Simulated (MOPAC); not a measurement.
# C9H7N (isoquinoline) at AM1

Aim: the vertical ionisation energy of C9H7N (isoquinoline) at AM1, from 2 runs. 

The calculation is run with MOPAC 23.2.5.

2 further runs of the same task are left out: 1 that didn't finish, 1 set aside as unsound or not needed.

### Step 1. The system as given

C9H7N: 17 atoms, total charge 0, spin state singlet. As SMILES, `c1ccc2cnccc2c1`. The shape was relaxed beforehand at AM1.

Some bond lengths: C1–C2 1.416 Å, C2–C3 1.375 Å, C3–C4 1.417 Å, C4–C5 1.436 Å, C5–N6 1.323 Å, N6–C7 1.371 Å, C7–C8 1.383 Å, C4–C9 1.419 Å, C8–C9 1.423 Å, C1–C10 1.374 Å, C9–C10 1.420 Å, C1–H11 1.101 Å, C2–H12 1.100 Å, C3–H13 1.100 Å, C5–H14 1.106 Å, C7–H15 1.104 Å. Some angles: C1–C2–C3 120.4°, C2–C1–C10 120.6°, C2–C3–C4 120.1°, C3–C4–C5 122.7°, C3–C4–C9 119.7°, C5–C4–C9 117.6°, C4–C5–N6 123.9°, C5–N6–C7 117.7°, N6–C7–C8 123.8°, C7–C8–C9 119.0°.

### Step 2. The harmonic vibrations at AM1

Contents of run.mop:

```
FORCE THERMO(298,398,100) AM1 AUX(PRECISION=9) THREADS=1
job C9H7N

C      1.192468 +1    -1.720582 +1     1.013576 +1
C      1.939961 +1    -1.340981 +1    -0.127493 +1
C      1.492820 +1    -0.332750 +1    -0.947999 +1
C      0.277528 +1     0.334923 +1    -0.655515 +1
C     -0.241457 +1     1.394751 +1    -1.473005 +1
N     -1.372375 +1     2.033935 +1    -1.222700 +1
C     -2.085541 +1     1.655285 +1    -0.114511 +1
C     -1.689281 +1     0.649558 +1     0.748166 +1
C     -0.474468 +1    -0.043326 +1     0.487288 +1
C      0.010650 +1    -1.088668 +1     1.317597 +1
H      1.573116 +1    -2.531191 +1     1.653285 +1
H      2.881963 +1    -1.865247 +1    -0.346568 +1
H      2.065069 +1    -0.029757 +1    -1.837782 +1
H      0.321714 +1     1.711074 +1    -2.370339 +1
H     -3.020412 +1     2.220773 +1     0.046493 +1
H     -2.292725 +1     0.378922 +1     1.624548 +1
H     -0.576473 +1    -1.378104 +1     2.201792 +1
```

On the command line:

```bash
$ mopac run.mop
```

run.out:

```text
MOPAC v23.2.5
AM1 CALCULATION RESULTS
[...]
           Empirical Formula: C9 H7 N  =    17 atoms
      MOLECULAR POINT GROUP   :   Cs
[...]
 DIPOLE           X         Y         Z       TOTAL
 POINT-CHG.    -0.287    -1.175    -0.003     1.209
 HYBRID        -0.510    -0.902    -0.000     1.036
 SUM           -0.796    -2.077    -0.003     2.224
          GRADIENT NORM =   0.18572
[...]
          ZERO POINT ENERGY      87.574 KCAL/MOL
[...]
 FREQUENCY           167.98         C  5 -- C  7         +13.6% (184.7%)      0.0%
[...]
 FREQUENCY           169.95         C  1 -- C  2         +10.9% (143.5%)      0.0%
[...]
 FREQUENCY          3182.49         C  3 -- H 13         +50.1% ( 71.6%)    100.0%
[...]
 FREQUENCY          3188.58         C 10 -- H 17         +47.1% ( 69.5%)    100.0%
[...]
 FREQUENCY          3196.47         C  2 -- H 12         +38.2% ( 62.5%)    100.0%
[...]
 FREQUENCY          3202.69         C  8 -- H 16         +96.0% ( 99.2%)    100.0%
[...]
   TEMP. (K)   PARTITION FUNCTION   H.O.F.    ENTHALPY  HEAT CAPACITY ENTROPY
                                   KCAL/MOL   CAL/MOLE    CAL/K/MOL  CAL/K/MOL
 298.00  VIB.     0.8607D+01                  2365.0467    20.9046    12.2141
         ROT.     0.4650D+06                   888.2803     2.9808    28.9132
         INT.     0.4002D+07                  3253.3270    23.8854    41.1273
         TRA.     0.1419D+28                  1480.4672     4.9680    40.4785
         TOT.                       50.053    4733.7942    28.8534    81.6058
 298.00  VIB.     0.8607D+01                  2365.0467    20.9046    12.2141
         ROT.     0.4650D+06                   888.2803     2.9808    28.9132
[...]
           FORCE CONSTANT IN CARTESIAN COORDINATES (Millidynes/A)
    ATOM   CHEMICAL       X               Y               Z
   NUMBER   SYMBOL  FORCE CONSTANT  FORCE CONSTANT  FORCE CONSTANT
      1       C       11.759278       12.833907        2.349572
      2       C       11.718559       12.845999        2.328031
      3       C       12.075747       12.714901        2.351470
      4       C       12.427014       13.406742        2.560350
      5       C       12.445722       13.084029        2.573688
      6       N       11.211235       10.779538        1.386278
      7       C       12.173914       12.665704        2.511508
      8       C       12.271490       12.221550        2.300804
      9       C       12.493991       13.723729        2.642345
     10       C       12.058739       12.679001        2.339667
[...]
 * JOB ENDED NORMALLY *
[...]
```

Run time: 0.91 s. Hardware: 1 thread of AMD EPYC 7R43 (Zen 3), shared host.

### Step 3. The doublet cation: the energy at AM1

Contents of job.mop:

```
AM1 DISP UHF CHARGE=1 1SCF THREADS=1 AUX(PRECISION=6)
C9H7N, AM1

C      1.192468 1    -1.720582 1     1.013576 1
C      1.939961 1    -1.340981 1    -0.127493 1
C      1.492820 1    -0.332750 1    -0.947999 1
C      0.277528 1     0.334923 1    -0.655515 1
C     -0.241457 1     1.394751 1    -1.473005 1
N     -1.372375 1     2.033935 1    -1.222700 1
C     -2.085541 1     1.655285 1    -0.114511 1
C     -1.689281 1     0.649558 1     0.748166 1
C     -0.474468 1    -0.043326 1     0.487288 1
C      0.010650 1    -1.088668 1     1.317597 1
H      1.573116 1    -2.531191 1     1.653285 1
H      2.881963 1    -1.865247 1    -0.346568 1
H      2.065069 1    -0.029757 1    -1.837782 1
H      0.321714 1     1.711074 1    -2.370339 1
H     -3.020412 1     2.220773 1     0.046493 1
H     -2.292725 1     0.378922 1     1.624548 1
H     -0.576473 1    -1.378104 1     2.201792 1
```

On the command line:

```bash
$ mopac job.mop
```

job.out, cut to the lines that bear on the results:

```text
MOPAC v23.2.5
AM1 CALCULATION RESULTS
[...]
           Empirical Formula: C9 H7 N  =    17 atoms
      MOLECULAR POINT GROUP   :   Cs
[...]
     SCF FIELD WAS ACHIEVED
[...]
                              SUM =        248.74388 KCAL/MOL = FINAL HEAT OF FORMATION
          TOTAL ENERGY            =      -1446.14839 EV
          ELECTRONIC ENERGY       =      -6881.65531 EV
          CORE-CORE REPULSION     =       5435.50692 EV
          COSMO AREA              =        162.30 SQUARE ANGSTROMS
          COSMO VOLUME            =        160.88 CUBIC ANGSTROMS
          IONIZATION POTENTIAL    =         14.486703 EV
          ALPHA SOMO LUMO (EV)    =        -14.487 -5.972
          BETA  SOMO LUMO (EV)    =        -14.916 -8.192
          NO. OF ALPHA ELECTRONS  =         24
          NO. OF BETA  ELECTRONS  =         23
          MOLECULAR WEIGHT        =        129.1610         POINT GROUP:  Cs
[...]
                             CARTESIAN COORDINATES
   1    C        1.192468000    -1.720582000     1.013576000
[...]
              NET ATOMIC CHARGES AND DIPOLE CONTRIBUTIONS
  ATOM NO.   TYPE          CHARGE      No. of ELECS.   s-Pop       p-Pop
    1          C          -0.102200        4.1022     1.22931     2.87289
    2          C          -0.040233        4.0402     1.23393     2.80631
    3          C           0.031447        3.9686     1.23120     2.73735
    4          C          -0.159982        4.1600     1.19919     2.96079
    5          C           0.089746        3.9103     1.26076     2.64950
    6          N          -0.114223        5.1142     1.72513     3.38909
    7          C           0.052007        3.9480     1.26323     2.68476
    8          C          -0.049063        4.0491     1.24105     2.80801
    9          C          -0.062143        4.0621     1.19096     2.87119
   10          C           0.006604        3.9934     1.23032     2.76308
   11          H           0.188703        0.8113     0.81130
   12          H           0.189095        0.8109     0.81090
[...]
 DIPOLE           X         Y         Z       TOTAL
 POINT-CHG.     0.683    -1.167     0.793     1.568
 HYBRID         0.308    -0.702     0.575     0.958
 SUM            0.991    -1.869     1.367     2.519
[...]
 * JOB ENDED NORMALLY *
[...]
```

Wall time 0.12 s (1 thread of AMD EPYC 7R43 (Zen 3), shared host).

### Step 4. Outcome

Level: AM1.

| quantity | value |
| --- | --- |
| run 2, AM1: heat of formation | 50.1 kcal/mol |
| run 2, AM1: lowest harmonic wavenumber | 168 cm⁻¹ |
| run 2, AM1: highest harmonic wavenumber | 3203 cm⁻¹ |
| run 2, AM1: zero-point energy | 366.4 kJ/mol |
| doublet cation: total energy | -53.14497 Eh |
| doublet cation: HOMO energy (over α and β) | -14.49 eV |
| doublet cation: LUMO energy (over α and β) | -8.19 eV |
| doublet cation: heat of formation | 248.7 kcal/mol |
| doublet cation: ⟨S²⟩ | 0.853 |
| vertical ionisation energy (to the doublet cation) | 8.616 eV |

**Reading.** Removing an electron at fixed nuclei costs 8.62 eV (831 kJ/mol). All 45 modes (run 2, AM1) are real, so the shape is a minimum at this level. ⟨S²⟩ (doublet cation) is 0.85 where a pure doublet has 0.75: the reference is spin-contaminated.
